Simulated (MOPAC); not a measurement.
# CdS at PM7: moving one setting at a time

Aim: start from a run with usual settings and see what each changed setting does to the results.

Method: PM7, atoms fixed, no spin polarisation, in MOPAC 23.2.5.

## 1. Starting point

It takes space group P6_3mc (No. 186, hexagonal). Conventional cell: a = 4.165 Å, b = 4.165 Å, c = 6.766 Å, α = 90.00°, β = 90.00°, γ = 120.00°. Cd (site symmetry 3m) is surrounded by 4 S at 2.54 to 2.55 Å. S (site symmetry 3m) has 4 Cd at 2.54 to 2.55 Å as nearest neighbours.

Coordinates:

```
CELL_PARAMETERS angstrom
4.16460 0.00000 0.00000
-2.08230 3.60665 0.00000
0.00000 0.00000 6.76601
ATOMIC_POSITIONS crystal
Cd 0.33333 0.66667 0.99904
Cd 0.66667 0.33333 0.49904
S 0.33333 0.66667 0.37596
S 0.66667 0.33333 0.87596
```

The structure type (wurtzite) is imposed and need not be the compound's stable one.

## 2. The reference run

The gap of PM6 and PM7 is a difference of Hartree-Fock-like orbital energies, with no screening; it often comes out too large, and it hangs on the parameters.

File run.mop:

```
PM7 1SCF GRADIENTS AUX(PRECISION=6) THREADS=1
crystal as a cluster of 3x3x2 conventional cells

Cd 0.000000 1 2.404434 1 13.525505 1
Cd 2.082301 1 1.202217 1 3.376489 1
S 0.000000 1 2.404434 1 2.543770 1
S 2.082301 1 1.202217 1 5.926776 1
Cd 0.000000 1 2.404434 1 6.759494 1
Cd 2.082301 1 1.202217 1 10.142499 1
S 0.000000 1 2.404434 1 9.309781 1
S 2.082301 1 1.202217 1 12.692786 1
Cd -2.082301 1 6.011084 1 13.525505 1
Cd 0.000000 1 4.808867 1 3.376489 1
S -2.082301 1 6.011084 1 2.543770 1
S 0.000000 1 4.808867 1 5.926776 1
Cd -2.082301 1 6.011084 1 6.759494 1
Cd 0.000000 1 4.808867 1 10.142499 1
S -2.082301 1 6.011084 1 9.309781 1
S 0.000000 1 4.808867 1 12.692786 1
Cd -4.164601 1 9.617735 1 13.525505 1
Cd -2.082301 1 8.415518 1 3.376489 1
S -4.164601 1 9.617735 1 2.543770 1
S -2.082301 1 8.415518 1 5.926776 1
Cd -4.164601 1 9.617735 1 6.759494 1
Cd -2.082301 1 8.415518 1 10.142499 1
S -4.164601 1 9.617735 1 9.309781 1
S -2.082301 1 8.415518 1 12.692786 1
Cd 4.164601 1 2.404434 1 13.525505 1
Cd 6.246902 1 1.202217 1 3.376489 1
S 4.164601 1 2.404434 1 2.543770 1
S 6.246902 1 1.202217 1 5.926776 1
Cd 4.164601 1 2.404434 1 6.759494 1
Cd 6.246902 1 1.202217 1 10.142499 1
S 4.164601 1 2.404434 1 9.309781 1
S 6.246902 1 1.202217 1 12.692786 1
Cd 2.082301 1 6.011084 1 13.525505 1
Cd 4.164601 1 4.808867 1 3.376489 1
S 2.082301 1 6.011084 1 2.543770 1
S 4.164601 1 4.808867 1 5.926776 1
Cd 2.082301 1 6.011084 1 6.759494 1
Cd 4.164601 1 4.808867 1 10.142499 1
S 2.082301 1 6.011084 1 9.309781 1
S 4.164601 1 4.808867 1 12.692786 1
Cd 0.000000 1 9.617735 1 13.525505 1
Cd 2.082301 1 8.415518 1 3.376489 1
S 0.000000 1 9.617735 1 2.543770 1
S 2.082301 1 8.415518 1 5.926776 1
Cd 0.000000 1 9.617735 1 6.759494 1
Cd 2.082301 1 8.415518 1 10.142499 1
S 0.000000 1 9.617735 1 9.309781 1
S 2.082301 1 8.415518 1 12.692786 1
Cd 8.329203 1 2.404434 1 13.525505 1
Cd 10.411503 1 1.202217 1 3.376489 1
S 8.329203 1 2.404434 1 2.543770 1
S 10.411503 1 1.202217 1 5.926776 1
Cd 8.329203 1 2.404434 1 6.759494 1
Cd 10.411503 1 1.202217 1 10.142499 1
S 8.329203 1 2.404434 1 9.309781 1
S 10.411503 1 1.202217 1 12.692786 1
Cd 6.246902 1 6.011084 1 13.525505 1
Cd 8.329203 1 4.808867 1 3.376489 1
S 6.246902 1 6.011084 1 2.543770 1
S 8.329203 1 4.808867 1 5.926776 1
Cd 6.246902 1 6.011084 1 6.759494 1
Cd 8.329203 1 4.808867 1 10.142499 1
S 6.246902 1 6.011084 1 9.309781 1
S 8.329203 1 4.808867 1 12.692786 1
Cd 4.164601 1 9.617735 1 13.525505 1
Cd 6.246902 1 8.415518 1 3.376489 1
S 4.164601 1 9.617735 1 2.543770 1
S 6.246902 1 8.415518 1 5.926776 1
Cd 4.164601 1 9.617735 1 6.759494 1
Cd 6.246902 1 8.415518 1 10.142499 1
S 4.164601 1 9.617735 1 9.309781 1
S 6.246902 1 8.415518 1 12.692786 1
Tv 12.493804 1 -0.000000 1 0.000000 1
Tv -6.246902 1 10.819951 1 0.000000 1
Tv 0.000000 1 0.000000 1 13.532021 1
```

Command:

```sh
> mopac run.mop
```

What it wrote:

```text
be used
 *  1SCF       - DO 1 SCF AND THEN STOP
 *  THREADS=1  - MULTI-THREADING NOT USED
 *  T=         - A TIME OF 172800.0 SECONDS REQUESTED
 *  DUMP=N     - RESTART FILE WRITTEN EVERY 7200.0 SECONDS REQUESTED
 *  AUX        - OUTPUT AUXILIARY INFORMATION
 *  GRADIENTS  - ALL GRADIENTS TO BE PRINTED
 *******************************************************************************
PM7 1SCF GRADIENTS AUX(PRECISION=6) THREADS=1
 crystal as a cluster of 3x3x2 conventional cells

   ATOM   CHEMICAL          X               Y               Z
  NUMBER   SYMBOL      (ANGSTROMS)     (ANGSTROMS)     (ANGSTROMS)

     1      Cd          0.00000000  *   2.40443400  *  13.52550500  *
     2      Cd          2.08230100  *   1.20221700  *   3.37648900  *
     3       S          0.00000000  *   2.40443400  *   2.54377000  *
[... 71 lines of this table left out ...]
    75      Tv          0.00000000  *   0.00000000  *  13.53202100  *

                   THE SYSTEM IS A SOLID

                UNIT CELL TRANSLATION VECTORS

              X                Y              Z
    T1 =    12.4938040     -0.0000000      0.0000000
    T2 =    -6.2469020     10.8199510      0.0000000
    T3 =     0.0000000      0.0000000     13.5320210

          CARTESIAN COORDINATES

    NO.       ATOM           X           Y           Z

     1        Cd          0.0000      2.4044     13.5255
     2        Cd          2.0823      1.2022      3.3765
     3         S          0.0000      2.4044      2.5438
[... 68 lines of this table left out ...]
    72         S          6.2469      8.4155     12.6928

 General Reference for PM7:
 "Optimization of Parameters for Semiempirical Methods VI: More Modifications to the
 NDDO Approximations and Re-optimization of Parameters", J. J. P. Stewart, J. Mol. Mod., 1:32, 19 (2013)

           Empirical Formula: Cd36 S36  =    72 atoms

      RHF CALCULATION, NO. OF DOUBLY OCCUPIED LEVELS = 144

                   THE SYSTEM IS A SOLID

                UNIT CELL TRANSLATION VECTORS

              X                Y              Z
    T1 =    12.4938040     -0.0000000      0.0000000
    T2 =    -6.2469020     10.8199510      0.0000000
    T3 =     0.0000000      0.0000000     13.5320210

 -------------------------------------------------------------------------------
 PM7 1SCF GRADIENTS AUX(PRECISION=6) THREADS=1
 crystal as a cluster of 3x3x2 conventional cells

     1SCF WAS SPECIFIED, SO BFGS WAS NOT USED
     SCF FIELD WAS ACHIEVED

                              PM7 CALCULATION
                                                       MOPAC v23.2.5 Linux

          FINAL HEAT OF FORMATION =      -1401.29935 KCAL/MOL =   -5863.03649 KJ/MOL
          H.o.F. per unit cell    =        -38.92498 KCAL, for 36 unit cells, unit cell = Cd1 S1

          GRADIENT NORM           =         81.06935          =       9.55411 PER ATOM
          IONIZATION POTENTIAL    =          9.163032 EV
          HOMO LUMO ENERGIES (EV) =         -9.163 -2.554
          NO. OF FILLED LEVELS    =        144
          MOLECULAR WEIGHT        =       5200.9200         POINT GROUP:  Cs

          VOLUME OF UNIT CELL     =       1829.290 CUBIC ANGSTROMS

          DENSITY                 =          4.721 GRAMS/CC
                              A   =         12.494 ANGSTROMS
                              B   =         12.494 ANGSTROMS
                              C   =         13.532 ANGSTROMS
                            ALPHA =         90.000 DEGREES
                            BETA  =         90.000 DEGREES
                            GAMMA =        120.000 DEGREES

           Pressure required to constrain translation vectors
           Tv(  73)  Pressure:   2.14 GPa
           Tv(  74)  Pressure:   2.14 GPa
           Tv(  75)  Pressure:   1.54 GPa

           Stress tensor in GPa using Voigt notation (xx, yy, zz, yz, xz, xy):
               -2.143    -2.141    -1.752    -0.000    -0.000    -0.001

          SCF CALCULATIONS        =          1

          WALL-CLOCK TIME         =     10.530 SECONDS
          COMPUTATION TIME        =     10.530 SECONDS

          LARGEST ATOMIC GRADIENTS

          Atom     Label                     Cartesian Gradients           Cartesian Coordinates       |Gradient|
                                           X          Y          Z        X          Y          Z

[... 6 lines left out ...]
       FINAL  POINT  AND  DERIVATIVES
[... 201 lines left out ...]
    200         67  S    CARTESIAN Y     9.617735     -0.000598  KCAL/ANGSTROM
    201         67  S    CARTESIAN Z     2.543770      1.860803  KCAL/ANGSTROM
    202         68  S    CARTESIAN X     6.246902     -0.014912  KCAL/ANGSTROM
    203         68  S    CARTESIAN Y     8.415518     -0.005935  KCAL/ANGSTROM
    204         68  S    CARTESIAN Z     5.926776      1.862593  KCAL/ANGSTROM
    205         69 Cd    CARTESIAN X     4.164601      0.002044  KCAL/ANGSTROM
    206         69 Cd    CARTESIAN Y     9.617735     -0.002652  KCAL/ANGSTROM
    207         69 Cd    CARTESIAN Z     6.759494     -1.861567  KCAL/ANGSTROM
    208         70 Cd    CARTESIAN X     6.246902     -0.002059  KCAL/ANGSTROM
    209         70 Cd    CARTESIAN Y     8.415518     -0.013460  KCAL/ANGSTROM
    210         70 Cd    CARTESIAN Z    10.142499     -1.862217  KCAL/ANGSTROM
    211         71  S    CARTESIAN X     4.164601      0.001596  KCAL/ANGSTROM
    212         71  S    CARTESIAN Y     9.617735     -0.001752  KCAL/ANGSTROM
    213         71  S    CARTESIAN Z     9.309781      1.861926  KCAL/ANGSTROM
    214         72  S    CARTESIAN X     6.246902      0.000562  KCAL/ANGSTROM
    215         72  S    CARTESIAN Y     8.415518     -0.000719  KCAL/ANGSTROM
    216         72  S    CARTESIAN Z    12.692786      1.865434  KCAL/ANGSTROM
    217         73 Tv    CARTESIAN X    12.493804    -45.073889  KCAL/ANGSTROM
    218         73 Tv    CARTESIAN Y    -0.000000    -25.996786  KCAL/ANGSTROM
    219         73 Tv    CARTESIAN Z     0.000000     -0.000273  KCAL/ANGSTROM
    220         74 Tv    CARTESIAN X    -6.246902     -0.012712  KCAL/ANGSTROM
    221         74 Tv    CARTESIAN Y    10.819951    -52.118255  KCAL/ANGSTROM
    222         74 Tv    CARTESIAN Z     0.000000     -0.001788  KCAL/ANGSTROM
    223         75 Tv    CARTESIAN X     0.000000     -0.006688  KCAL/ANGSTROM
    224         75 Tv    CARTESIAN Y     0.000000      0.003099  KCAL/ANGSTROM
    225         75 Tv    CARTESIAN Z    13.532021    -29.966718  KCAL/ANGSTROM

   ATOM   CHEMICAL          X               Y               Z
  NUMBER   SYMBOL      (ANGSTROMS)     (ANGSTROMS)     (ANGSTROMS)

     1      Cd          0.00000000  *   2.40443400  *  13.52550500  *
     2      Cd          2.08230100  *   1.20221700  *   3.37648900  *
     3       S          0.00000000  *   2.40443400  *   2.54377000  *
[... 71 lines of this table left out ...]
    75      Tv          0.00000000  *   0.00000000  *  13.53202100  *

                             CARTESIAN COORDINATES

   1   Cd        0.000000000     2.404434000    13.525505000
   2   Cd        2.082301000     1.202217000     3.376489000
   3    S        0.000000000     2.404434000     2.543770000
[... 68 lines of this table left out ...]
  72    S        6.246902000     8.415518000    12.692786000

           Empirical Formula: Cd36 S36  =    72 atoms

                  EIGENVALUES
 -27.66055 -27.55486 -27.55486 -27.55475 -27.55475 -27.36143 -27.36143 -27.36139
 -27.36138 -27.36134 -27.36134 -27.36132 -27.36129 -27.36128 -27.36127 -27.36124
 -27.36122 -27.34466 -27.34464 -27.34461 -27.34458 -27.34455 -27.34453 -27.06497
[... 55 lines of this table left out ...]
   7.91523   7.91523   7.91526   7.91527

              NET ATOMIC CHARGES AND DIPOLE CONTRIBUTIONS

  ATOM NO.   TYPE          CHARGE      No. of ELECS.   s-Pop       p-Pop       d-Pop
    1         Cd           0.415998        1.5840     0.61164     0.97237
    2         Cd           0.415989        1.5840     0.61164     0.97237
    3          S          -0.416002        6.4160     1.77077     4.60793     0.03731
[... 68 lines of this table left out ...]
   72          S          -0.416016        6.4160     1.77077     4.60794     0.03731

          ATOMIC ORBITAL ELECTRON POPULATIONS

     Atom    s        px        py        pz      x^2-y^2     xz        z^2       yz        xy
    1 Cd   0.61164   0.32562   0.32562   0.32112
    2 Cd   0.61164   0.32563   0.32562   0.32112
    3  S   1.77077   1.53882   1.53880   1.53031   0.00822   0.00451   0.01184   0.00451   0.00822
[... 68 lines of this table left out ...]
   72  S   1.77077   1.53882   1.53882   1.53030   0.00822   0.00451   0.01184   0.00451   0.00822

 **********************
 *                    *
 * JOB ENDED NORMALLY *
 *                    *
 **********************

 TOTAL JOB TIME:            10.62 SECONDS

 == MOPAC DONE ==
```

Run time: 11 s. Hardware: 1 thread of Intel Xeon 6975P-C (Granite Rapids), shared host; peak memory 0.062 GiB.

Gap 6.61 eV. The 72 atoms of the cluster fold only a few k-points onto the zone centre, so gap and energy may not be converged in the cluster's size.

## 3. Change: method = PM3

Changes to run.mop since step 2:

```diff
@@ -1,2 +1,2 @@
-PM7 1SCF GRADIENTS AUX(PRECISION=6) THREADS=1
+PM3 1SCF GRADIENTS AUX(PRECISION=6) THREADS=1
 crystal as a cluster of 3x3x2 conventional cells
```

Command:

```sh
> mopac run.mop
```

What it wrote, cut to the lines that bear on the results:

```text
[...]
           Empirical Formula: Cd36 S36  =    72 atoms
[...]
     SCF FIELD WAS ACHIEVED
[...]
                                                       MOPAC v23.2.5 Linux
          FINAL HEAT OF FORMATION =      -1755.15451 KCAL/MOL =   -7343.56648 KJ/MOL
          H.o.F. per unit cell    =        -48.75429 KCAL, for 36 unit cells, unit cell = Cd1 S1
          GRADIENT NORM           =         52.23712          =       6.15620 PER ATOM
          IONIZATION POTENTIAL    =          8.618866 EV
          HOMO LUMO ENERGIES (EV) =         -8.619 -5.844
          NO. OF FILLED LEVELS    =        144
          MOLECULAR WEIGHT        =       5200.9200         POINT GROUP:  Cs
          VOLUME OF UNIT CELL     =       1829.290 CUBIC ANGSTROMS
          DENSITY                 =          4.721 GRAMS/CC
                              A   =         12.494 ANGSTROMS
                              B   =         12.494 ANGSTROMS
                              C   =         13.532 ANGSTROMS
[...]
              NET ATOMIC CHARGES AND DIPOLE CONTRIBUTIONS
  ATOM NO.   TYPE          CHARGE      No. of ELECS.   s-Pop       p-Pop
    1         Cd           1.298327        0.7017     0.64482     0.05685
    2         Cd           1.298296        0.7017     0.64485     0.05685
    3          S          -1.298304        7.2983     1.91270     5.38560
    4          S          -1.298287        7.2983     1.91277     5.38552
    5         Cd           1.298344        0.7017     0.64481     0.05685
    6         Cd           1.298156        0.7018     0.64500     0.05685
    7          S          -1.298366        7.2984     1.91279     5.38558
    8          S          -1.298265        7.2983     1.91281     5.38546
    9         Cd           1.298372        0.7016     0.64477     0.05685
   10         Cd           1.298434        0.7016     0.64471     0.05685
   11          S          -1.298286        7.2983     1.91266     5.38563
   12          S          -1.298343        7.2983     1.91268     5.38566
[...]
 * JOB ENDED NORMALLY *
[...]
```

Wall time 4.1 s (1 thread of Intel Xeon 6975P-C (Granite Rapids), shared host); peak memory 0.027 GiB.

Totals of another method or basis aren't compared here.

## 4. Change: method = MNDO

Changes to run.mop since step 3:

```diff
@@ -1,2 +1,2 @@
-PM3 1SCF GRADIENTS AUX(PRECISION=6) THREADS=1
+MNDO 1SCF GRADIENTS AUX(PRECISION=6) THREADS=1
 crystal as a cluster of 3x3x2 conventional cells
```

Command:

```sh
> mopac run.mop
```

What it wrote:

```text
[... start of the log left out ...]
    64         S          8.3292      4.8089     12.6928
    65        Cd          4.1646      9.6177     13.5255
    66        Cd          6.2469      8.4155      3.3765
    67         S          4.1646      9.6177      2.5438
    68         S          6.2469      8.4155      5.9268
    69        Cd          4.1646      9.6177      6.7595
    70        Cd          6.2469      8.4155     10.1425
    71         S          4.1646      9.6177      9.3098
    72         S          6.2469      8.4155     12.6928

  S: (MNDO): M.J.S.DEWAR, C.H. REYNOLDS, J. COMP. CHEM. 7, 140-143 (1986)
 DATA ARE NOT AVAILABLE FOR ELEMENT NO. 48

          SOME ELEMENTS HAVE BEEN SPECIFIED FOR WHICH
          NO PARAMETERS ARE AVAILABLE.  CALCULATION STOPPED.

          Parameters for some elements are missing

           Empirical Formula: Cd36 S36  =    72 atoms

 ******************************************************************************
 *                                                                            *
 *     Error and normal termination messages reported in this calculation     *
 *                                                                            *
 * Parameters for some elements are missing                                   *
 * JOB ENDED NORMALLY                                                         *
 *                                                                            *
 ******************************************************************************

 TOTAL JOB TIME:             0.00 SECONDS

 == MOPAC DONE ==
```

Run time: 0.04 s. Hardware: 1 thread of Intel Xeon 6975P-C (Granite Rapids), shared host; peak memory 0.012 GiB.

The program refused the job: «Parameters for some elements are missing».

## 5. Change: method = AM1

Changes to run.mop since step 4:

```diff
@@ -1,2 +1,2 @@
-MNDO 1SCF GRADIENTS AUX(PRECISION=6) THREADS=1
+AM1 1SCF GRADIENTS AUX(PRECISION=6) THREADS=1
 crystal as a cluster of 3x3x2 conventional cells
```

Command:

```sh
> mopac run.mop
```

What it wrote:

```text
[... start of the log left out ...]
    64         S          8.3292      4.8089     12.6928
    65        Cd          4.1646      9.6177     13.5255
    66        Cd          6.2469      8.4155      3.3765
    67         S          4.1646      9.6177      2.5438
    68         S          6.2469      8.4155      5.9268
    69        Cd          4.1646      9.6177      6.7595
    70        Cd          6.2469      8.4155     10.1425
    71         S          4.1646      9.6177      9.3098
    72         S          6.2469      8.4155     12.6928

  S: (AM1): M.J.S. DEWAR, Y-C YUAN, INORGANIC CHEMISTRY, 29, 3881:3890,  (1990)
 DATA ARE NOT AVAILABLE FOR ELEMENT NO. 48

          SOME ELEMENTS HAVE BEEN SPECIFIED FOR WHICH
          NO PARAMETERS ARE AVAILABLE.  CALCULATION STOPPED.

          Parameters for some elements are missing

           Empirical Formula: Cd36 S36  =    72 atoms

 ******************************************************************************
 *                                                                            *
 *     Error and normal termination messages reported in this calculation     *
 *                                                                            *
 * Parameters for some elements are missing                                   *
 * JOB ENDED NORMALLY                                                         *
 *                                                                            *
 ******************************************************************************

 TOTAL JOB TIME:             0.00 SECONDS

 == MOPAC DONE ==
```

It took 0.04 s on 1 thread of Intel Xeon 6975P-C (Granite Rapids), shared host; peak memory 0.012 GiB.

The program refused the job: «Parameters for some elements are missing».

## 6. Change: method = RM1

Changes to run.mop since step 5:

```diff
@@ -1,2 +1,2 @@
-AM1 1SCF GRADIENTS AUX(PRECISION=6) THREADS=1
+RM1 1SCF GRADIENTS AUX(PRECISION=6) THREADS=1
 crystal as a cluster of 3x3x2 conventional cells
```

Command:

```sh
> mopac run.mop
```

What it wrote:

```text
[... start of the log left out ...]
    64         S          8.3292      4.8089     12.6928
    65        Cd          4.1646      9.6177     13.5255
    66        Cd          6.2469      8.4155      3.3765
    67         S          4.1646      9.6177      2.5438
    68         S          6.2469      8.4155      5.9268
    69        Cd          4.1646      9.6177      6.7595
    70        Cd          6.2469      8.4155     10.1425
    71         S          4.1646      9.6177      9.3098
    72         S          6.2469      8.4155     12.6928

  S: (RM1): G.B. ROCHA, R.O. FREIRE, A.M.SIMAS, J.J.P. STEWART, J. COMP. CHEM. 27, 1101 (2006)
 DATA ARE NOT AVAILABLE FOR ELEMENT NO. 48

          SOME ELEMENTS HAVE BEEN SPECIFIED FOR WHICH
          NO PARAMETERS ARE AVAILABLE.  CALCULATION STOPPED.

          Parameters for some elements are missing

           Empirical Formula: Cd36 S36  =    72 atoms

 ******************************************************************************
 *                                                                            *
 *     Error and normal termination messages reported in this calculation     *
 *                                                                            *
 * Parameters for some elements are missing                                   *
 * JOB ENDED NORMALLY                                                         *
 *                                                                            *
 ******************************************************************************

 TOTAL JOB TIME:             0.00 SECONDS

 == MOPAC DONE ==
```

It took 0.05 s on 1 thread of Intel Xeon 6975P-C (Granite Rapids), shared host; peak memory 0.012 GiB.

The program refused the job: «Parameters for some elements are missing».

(Part 1 of 2 ends here.)
